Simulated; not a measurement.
# Sr3Ru: from a guess to a relaxed structure, part 3 of 3

Aim: relax a trial structure of Sr3Ru and see where it ends.

DFT PBE, scalar-relativistic, plane waves, PAW. The steps go on from the part before.

## 7. Variant: hubbard.sites [{species: Ru, l: d, u_eff: 5.0}], hubbard.double_counting fll

Input file input.yaml:

```yaml
crystal:
  lattice:
    - [6.8083217451, 0.0, 0.0]
    - [-3.4041608725, 5.8961795884, 0.0]
    - [0.0, 0.0, 3.3545726454]
  atoms:
    - { symbol: Sr, position: [0.5, 0.0, 0.5] }
    - { symbol: Sr, position: [0.0, 0.5, 0.5] }
    - { symbol: Sr, position: [0.5, 0.5, 0.5] }
    - { symbol: Ru, position: [0.0, 0.0, 0.0], spin: 1.49 }
basis:
  ecutwfc: 420
kpoints:
  mp_grid: { grid: [12, 12, 14] }
hamiltonian:
  xc: pbe
  hubbard: { sites: [{ species: Ru, l: d, u_eff: 5.0 }], double_counting: fll }
scf:
  occupations: { method: gaussian, width: 0.1 }
output:
  forces: true
  eigenvalues: true
  stress: true
magnetization:
  spin_polarized: true
```

Run with:

```console
> dft run input.yaml --threads 1 --pin off --max-ram 2048MiB --backend cpu --events-out ev --progress --plain --runs-dir out
```

Output:

```text
Warning: RAYON_NUM_THREADS=1 ignored (pool sized by the plan → 1); use --threads N
Sr: projections on atomic orbitals take those of the free atom [Ar 3d10] 4s2 4p6 5s2, of charge +0.00 (hamiltonian.pseudopotentials.projection_atoms); the dataset's partial waves leave at most 2.8e-6 of an orbital's norm unspanned inside its sphere
Ru: projections on atomic orbitals take those of the free atom [Ar 3d10] 4s2 4p6 4d7 5s1, of charge +0.00 (hamiltonian.pseudopotentials.projection_atoms); the dataset's partial waves leave at most 8.1e-6 of an orbital's norm unspanned inside its sphere
Engine: dft, aarch64-unknown-linux-gnu
Pseudopotentials: kind: paw
Pseudopotential: Sr, paw, valence charge 10, recommended cutoff 420 eV (normal), Sr.paw
Pseudopotential: Ru, paw, valence charge 16, recommended cutoff 420 eV (normal), Ru.paw
Functional definition: PBE
  parameter kappa = 0.804
  parameter beta = 0.06672455060314922
  exchange = pbe_x(kappa = kappa, mu = beta*pi^2/3)
  correlation = pbe_c(beta = beta)
Crystal: 4 atoms, lattice volume = 134.663 Å³
Basis set: ecut = 420 eV, 2663 PW (Γ), exchange–correlation on 96×96×48 points (8 copies of the dense FFT grid, shifted against one another)
Bands: 29, of which v1, the nominal top of the filled ones, is band 23 counted from 1 (22 counted from 0)
Symmetry: 24 space group operations
Space group: P6/mmm (ITA 191), of the structure as read, at distance tolerance 5.1e-5 Å
Magnetic group: BNS 191.233 (UNI 1463), of the structure as read, at distance tolerance 5.1e-5 Å
k-points: 152 of 2016
Non-local potential: Sr, projectors of the file, l = 0: 3, l = 1: 2, l = 2: 2
Non-local potential: Ru, projectors of the file, l = 0: 3, l = 1: 2, l = 2: 2, l = 3: 1
PAW form: soft (Blöchl's): semilocal exchange-correlation on the pseudo side does not see the compensation charge
PAW one-centre angular grid: Sr, 110 points (default); XC on 64 Gauss nodes
PAW one-centre angular grid: Ru, 590 points (default); XC on 64 Gauss nodes
Initial density: superposition of atomic densities (chi_scale 0.1, normalization cell, long waves kept (reshape's long-wave potential 0.01 eV rms))
Starting moments: Σ|m| = 1.49 μB on 1 of 4 sites
Initial wavefunctions: pseudopotential atomic-orbital guess
Functional: x = pbe(κ = 0.804, μ = 0.2195149727645171), c = pbe(β = 0.06672455060314922)
SCF iter   1: F=—  HF=-16517.345948 eV  |F-HF|=—  |Δ(HF+E_count)|=         —  Δρ=1.14e-1 (↑1.14e-1 ↓9.55e-2)  dr2=2.08e2  dr2_m=2.36e-1  M=1.998 μB ∫|m|=2.047 μB  β_m=0.30  ethr=3.10e-3  ⟨swp⟩=10.4  Hψ=51431  notcnv=0
preconditioner: auto → Kerker (q_TF=auto, 2.281 Å⁻¹)  [metal: Δε(μ)=0.001 eV  Ē_g=2.399 eV  σ=0.100 eV  W_gap=0.01  n_scr=32 (ndim 8)  ℏωp=12.0 eV  f_vac=0.000  D(μ)=5.94/eV (n_scr^D=56)]
spin=Collinear: Kerker preconditioning applied to the charge; magnetization (m = ρ↑ − ρ↓) channel mixes plain (no charge-response kernel on spin).
SCF iter   2: F=—  HF=-16503.044257 eV  |F-HF|=—  |Δ(HF+E_count)|=    1.43e1  Δρ=2.80e-2 (↑2.80e-2 ↓1.86e-2)  dr2=2.90e0  dr2_m=1.14e-1  M=1.823 μB ∫|m|=2.151 μB  β_m=1.00  ethr=3.10e-3  ⟨swp⟩=5.0  Hψ=29371  notcnv=3  defer=164
SCF iter   3: F=—  HF=-16503.609768 eV  |F-HF|=—  |Δ(HF+E_count)|=   5.66e-1  Δρ=1.44e-2 (↑1.44e-2 ↓1.03e-2)  dr2=8.40e-1  dr2_m=8.14e-2  M=2.055 μB ∫|m|=2.726 μB  β_m=1.00  ethr=3.10e-3  ⟨swp⟩=2.7  Hψ=17239  notcnv=0  defer=207
SCF iter   4: F=—  HF=-16503.853359 eV  |F-HF|=—  |Δ(HF+E_count)|=   2.44e-1  Δρ=6.82e-3 (↑3.14e-3 ↓6.82e-3)  dr2=3.96e-1  dr2_m=1.06e-2  M=2.096 μB ∫|m|=3.018 μB  β_m=1.00  ethr=1.83e-3  ⟨swp⟩=2.8  Hψ=18236  notcnv=0  defer=228
SCF iter   5: F=—  HF=-16504.061366 eV  |F-HF|=—  |Δ(HF+E_count)|=   2.08e-1  Δρ=7.99e-3 (↑2.31e-3 ↓7.99e-3)  dr2=1.28e-1  dr2_m=2.27e-2  M=1.964 μB ∫|m|=2.916 μB  β_m=0.30  ethr=8.60e-4  ⟨swp⟩=3.4  Hψ=14009  notcnv=0  defer=206
Mixer restart at iter 5: flushing history
spin-set hold released at iteration 5 (site moments contracting): the magnetisation degrees of freedom join the quasi-Newton model from the next iteration; the mixer history was flushed
SCF iter   6: F=—  HF=-16504.313890 eV  |F-HF|=—  |Δ(HF+E_count)|=   2.53e-1  Δρ=9.88e-3 (↑1.98e-3 ↓9.88e-3)  dr2=7.97e-2  dr2_m=3.19e-2  M=2.033 μB ∫|m|=2.956 μB  β_m=0.65  ethr=2.77e-4  ⟨swp⟩=2.0  Hψ=11068  notcnv=0  defer=197
SCF iter   7: F=—  HF=-16504.878233 eV  |F-HF|=—  |Δ(HF+E_count)|=   5.64e-1  Δρ=1.21e-2 (↑1.41e-3 ↓1.21e-2)  dr2=8.29e-2  dr2_m=4.70e-2  M=2.134 μB ∫|m|=2.891 μB  β_m=0.33  ethr=1.73e-4  ⟨swp⟩=3.4  Hψ=15122  notcnv=0  defer=208
SCF iter   8: F=—  HF=-16505.284163 eV  |F-HF|=—  |Δ(HF+E_count)|=   4.06e-1  Δρ=7.06e-3 (↑2.49e-3 ↓7.06e-3)  dr2=3.48e-2  dr2_m=2.02e-2  M=2.164 μB ∫|m|=2.710 μB  β_m=0.80  ethr=1.73e-4  ⟨swp⟩=3.4  Hψ=20529  notcnv=0  defer=218
SCF iter   9: F=—  HF=-16505.380549 eV  |F-HF|=—  |Δ(HF+E_count)|=   9.64e-2  Δρ=5.90e-3 (↑9.98e-4 ↓5.90e-3)  dr2=6.74e-2  dr2_m=1.23e-2  M=2.130 μB ∫|m|=2.375 μB  β_m=0.90  ethr=7.55e-5  ⟨swp⟩=3.7  Hψ=22089  notcnv=0  defer=261
SCF iter  10: F=—  HF=-16505.422762 eV  |F-HF|=—  |Δ(HF+E_count)|=   4.22e-2  Δρ=4.41e-3 (↑8.56e-4 ↓4.41e-3)  dr2=2.10e-2  dr2_m=6.78e-3  M=2.135 μB ∫|m|=2.382 μB  β_m=0.95  ethr=7.55e-5  ⟨swp⟩=1.6  Hψ=10704  notcnv=0  defer=251
SCF iter  11: F=—  HF=-16505.468830 eV  |F-HF|=—  |Δ(HF+E_count)|=   4.61e-2  Δρ=8.03e-4 (↑1.29e-4 ↓8.03e-4)  dr2=1.81e-3  dr2_m=2.16e-4  M=2.155 μB ∫|m|=2.428 μB  β_m=0.97  ethr=4.55e-5  ⟨swp⟩=2.5  Hψ=16007  notcnv=0  defer=255
SCF iter  12: F=—  HF=-16505.469229 eV  |F-HF|=—  |Δ(HF+E_count)|=   3.99e-4  Δρ=4.39e-4 (↑1.14e-4 ↓4.39e-4)  dr2=8.15e-4  dr2_m=7.04e-5  M=2.165 μB ∫|m|=2.411 μB  β_m=0.99  ethr=3.93e-6  ⟨swp⟩=2.1  Hψ=11872  notcnv=0  defer=251
SCF iter  13: F=—  HF=-16505.469697 eV  |F-HF|=—  |Δ(HF+E_count)|=   4.67e-4  Δρ=3.11e-4 (↑5.48e-5 ↓3.11e-4)  dr2=1.77e-4  dr2_m=3.34e-5  M=2.172 μB ∫|m|=2.388 μB  β_m=0.99  ethr=1.77e-6  ⟨swp⟩=2.1  Hψ=12084  notcnv=0  defer=249
SCF iter  14: F=—  HF=-16505.470083 eV  |F-HF|=—  |Δ(HF+E_count)|=   3.87e-4  Δρ=5.64e-5 (↑2.67e-5 ↓5.64e-5)  dr2=3.17e-6  dr2_m=1.69e-6  M=2.174 μB ∫|m|=2.372 μB  β_m=1.00  ethr=3.85e-7  ⟨swp⟩=2.1  Hψ=13078  notcnv=0  defer=249
SCF iter  15: F=—  HF=-16505.470105 eV  |F-HF|=—  |Δ(HF+E_count)|=   2.16e-5  Δρ=1.18e-5 (↑1.11e-5 ↓1.18e-5)  dr2=6.82e-8  dr2_m=1.46e-7  M=2.175 μB ∫|m|=2.367 μB  β_m=1.00  ethr=2.17e-10  ⟨swp⟩=11.7  Hψ=62245  notcnv=0
iter 16 did not close the SCF: its close was put off for a magnetic moment that had not settled (scf_convergence_deferred on its scf_iter line)
SCF iter  16: F=-16505.470107 eV  HF=-16505.470107 eV  |F-HF|=4.93e-8  |Δ(HF+E_count)|=   2.13e-6  Δρ=4.21e-6 (↑2.86e-6 ↓4.21e-6)  dr2=2.21e-8  dr2_m=1.21e-8  M=2.175 μB ∫|m|=2.365 μB  β_m=1.00  ethr=1.48e-10  ⟨swp⟩=7.9  Hψ=42942  notcnv=0
SCF iter  17: F=-16505.470107 eV  HF=-16505.470107 eV  |F-HF|=1.50e-9  |Δ(HF+E_count)|=   1.65e-7  Δρ=8.40e-7 (↑6.60e-7 ↓8.40e-7)  dr2=1.53e-9  dr2_m=4.68e-10  M=2.176 μB ∫|m|=2.364 μB  ethr=4.81e-11  ⟨swp⟩=2.5  Hψ=34165  notcnv=0
SCF 1 converged in 17 iterations: F = -16505.470107 eV  dr2 = 1.53e-9
Symmetry: 12 space group operations
k-points: 224 of 2016
Initial density: read from a saved state, or passed on in memory by an earlier SCF of this step, an earlier step, the calling program or the single point that the run made first
Starting moments: Σ|m| = 1.49 μB on 1 of 4 sites; this step starts from the density that it was given
Initial wavefunctions: those read from a saved state, or passed on in memory by an earlier step or the calling program
iter 1 solved again at ethr=3.33e-12 eV; its pass at ethr=2.17e-6 eV (dr2=1.53e-9 eV) is discarded
SCF iter   1: F=—  HF=-16505.470107 eV  |F-HF|=—  |Δ(HF+E_count)|=         —  Δρ=8.40e-7 (↑6.60e-7 ↓8.40e-7)  dr2=1.53e-9  dr2_m=4.69e-10  M=2.176 μB ∫|m|=2.364 μB  ethr=3.33e-12  ⟨swp⟩=1.0  Hψ=78219  notcnv=0
preconditioner: auto → Kerker (q_TF=auto, 2.281 Å⁻¹)  [metal: Δε(μ)=0.004 eV  Ē_g=3.523 eV  σ=0.100 eV  W_gap=0.02  n_scr=32 (ndim 8)  ℏωp=12.0 eV  f_vac=0.000  D(μ)=3.35/eV (n_scr^D=14)]
spin=Collinear: Kerker preconditioning applied to the charge; magnetization (m = ρ↑ − ρ↓) channel mixes plain (no charge-response kernel on spin).
SCF iter   2: F=-16505.470107 eV  HF=-16505.470107 eV  |F-HF|=2.52e-9  |Δ(HF+E_count)|=   3.39e-9  Δρ=6.80e-7 (↑6.55e-7 ↓6.80e-7)  dr2=3.49e-9  dr2_m=1.26e-10  M=2.176 μB ∫|m|=2.364 μB  ethr=3.33e-12  ⟨swp⟩=1.0  Hψ=66001  notcnv=0
SCF 2 converged in 2 iterations: F = -16505.470107 eV  dr2 = 3.49e-9
SCF converged after 17 iterations
Magnetization: 2.1758 μB (24.0879 up, 21.9121 down)
Absolute magnetization: 2.3642 μB (∫|ρ↑−ρ↓|, with the PAW one-centre terms)
Spin contamination: 0.0690 ħ² per cell (⟨S²⟩ above its minimum at these occupations)
Per-site moments (μB) at R_I (Å): [(0.006750072443109124, 1.3837612162275001), (0.006750072443109366, 1.3837612162275001), (0.006750072443109029, 1.3837612162275001), (1.9431064576809016, 1.3837612162275001)]
Free energy (F): -16505.470107 eV
Harris-Foulkes:  -16505.470107 eV  (|F-HF|=1.50e-9)
Internal energy: -16505.453348 eV  (E = F + TS)
E sigma→0 (E₀):  -16505.461728 eV
Entropy (-TS):   -0.016759 eV (-4.190 meV/atom)
Fermi energy:    8.762091 eV
--- Per-component energies (eV) ---
  E_band       = -559.003734
  E_kinetic    = 1251.162666
  E_local      = -4309.907349  (includes V_loc(G=0)·N_el)
  E_nonlocal   = 957.855561
  E_hartree    = 1313.337459
  E_xc         = -706.612156
  E_vxc        = -719.934903  (∫ρ·V_xc dr)
  E_hubbard    = 1.044040  (on-site DFT+U / exact-exchange correction)
  E_vhub       = -16.874457  (the Hubbard potential's part of the band-sum identity)
  E_paw        = -11547.973112  (= ΣΔE_a)
  E_vpaw       = -347.979394  (= ΣTr[D̂ρ^β])
  E_aug_tail   = -0.000182  (compensation charges beyond the density's cutoff)
  E_ewald      = -3464.360275
  E_smearing   = -0.016759  (= −TS)
  E_closure    = 0.000000  (closes the sum)
  Σ components = -16505.470107   (vs F -16505.470107, Δ=0.00e0)
--- Forces (eV/Å), atoms counted from 1 ---
  atom   1  Sr    -0.00000000     0.00000000     0.00000000
  atom   2  Sr     0.00000000     0.00000000     0.00000000
  atom   3  Sr     0.00000000     0.00000000     0.00000000
  atom   4  Ru     0.00000000    -0.00000000     0.00000000
  max |Σ_I F_I| component: 9.20e-31 eV/Å
--- Stress (GPa, compression-positive) ---
        2.441926       0.000000       0.000000
        0.000000       2.441926       0.000000
        0.000000       0.000000       3.338383
  P = ⅓ Tr σ = 2.7407 GPa (27.407 kbar)
--- Band table (eV; the first three rows and the last of 304) ---
  k-point 0 ↑: bands = ["-62.8294", "-33.4622", "-32.6243", "-32.6243", "-27.4601", "-27.3436", "-27.3436", "-10.1638", "-9.6875", "-9.6875", "-9.1206", "-9.0400", "-9.0400", "-9.0370", "-8.9228", "-8.9228", "4.4511", "4.9872", "5.5512", "5.5512", "5.5957", "5.5957", "7.1690", "9.2243", "9.2243", "9.4329", "9.7296", "9.7296", "10.1623"]
  k-point 1 ↑: bands = ["-62.8290", "-33.4649", "-32.6241", "-32.6241", "-27.4556", "-27.3392", "-27.3392", "-10.1562", "-9.6816", "-9.6816", "-9.1161", "-9.0880", "-9.0358", "-9.0358", "-8.9690", "-8.9690", "4.5516", "5.0545", "5.5250", "5.5250", "5.5798", "5.5798", "7.2201", "9.3223", "9.3223", "9.5312", "9.7104", "9.7104", "9.8960"]
  k-point 2 ↑: bands = ["-62.8280", "-33.4722", "-32.6235", "-32.6235", "-27.4428", "-27.3268", "-27.3268", "-10.1346", "-9.6651", "-9.6651", "-9.2281", "-9.1034", "-9.0961", "-9.0961", "-9.0240", "-9.0240", "4.8458", "5.2399", "5.3410", "5.3410", "5.6588", "5.6588", "7.3705", "9.3193", "9.5458", "9.5458", "9.6133", "9.6133", "9.8023"]
  k-point 151 ↓: bands = ["-61.5388", "-31.7399", "-31.4356", "-31.4356", "-27.3046", "-27.3046", "-27.2492", "-9.8810", "-9.8810", "-9.7843", "-9.6012", "-9.6012", "-9.4279", "-9.1873", "-9.1873", "-9.0921", "6.4861", "6.8013", "6.8013", "8.5760", "8.5760", "9.4428", "9.5428", "9.5428", "9.8499", "10.1871", "10.1871", "10.6749", "10.6749"]
Occupation matrices written to <dir>
```

Run time: 6.4 min. Hardware: 1 thread of Arm Neoverse N1, shared host; peak memory 1.5 GiB.

| run | ending | energy change | pressure (GPa) | gap (eV) | abs. moment (μB) | force (eV/Å) | cycles | time |
| --- | --- | --- | --- | --- | --- | --- | --- | --- |
| step 6 | converged | 0 | 0.0 | 0.00 | 1.88 | 0.00 | - | 16 min |
| variant | converged | +533.5 meV/atom (U changed: no physical gain or loss) | 2.7 | 0.00 | 2.36 | 0.00 | 17 | 6.4 min |

Changing the Hubbard U moves the energy by +533.5 meV/atom, and the pressure goes from 0.0 to 2.7 GPa and the absolute moment goes from 1.88 to 2.36 μB. The U term adds an energy of its own, so the shift says nothing about which run is better. U shifts the shell's levels, filled ones down and empty ones up and enlarges the moments.

## 8. Outcome

What follows sums up all 3 parts. Changes of volume or cell count from the first structure of part 1.

| quantity | value |
| --- | --- |
| symmetry at the end (tolerance 0.05 Å) | space group P6/mmm (No. 191) |
| conventional cell | a = 6.808 Å, b = 6.808 Å, c = 3.355 Å, α = 90.00°, β = 90.00°, γ = 120.00° |
| volume | 33.67 Å³/atom |
| energy over the elements | +0.94 eV/atom |
| gap on the mesh | none (metal) |
| total moment | 1.34 μB/cell |

The space group P6/mmm (No. 191) is kept, and the volume per atom grows by 21.9 % from the first guess. With a positive formation energy it can't be a ground state. No finished test with a distortion of lower symmetry is shown, so the end may be a saddle point. Other magnetic orders were not searched.
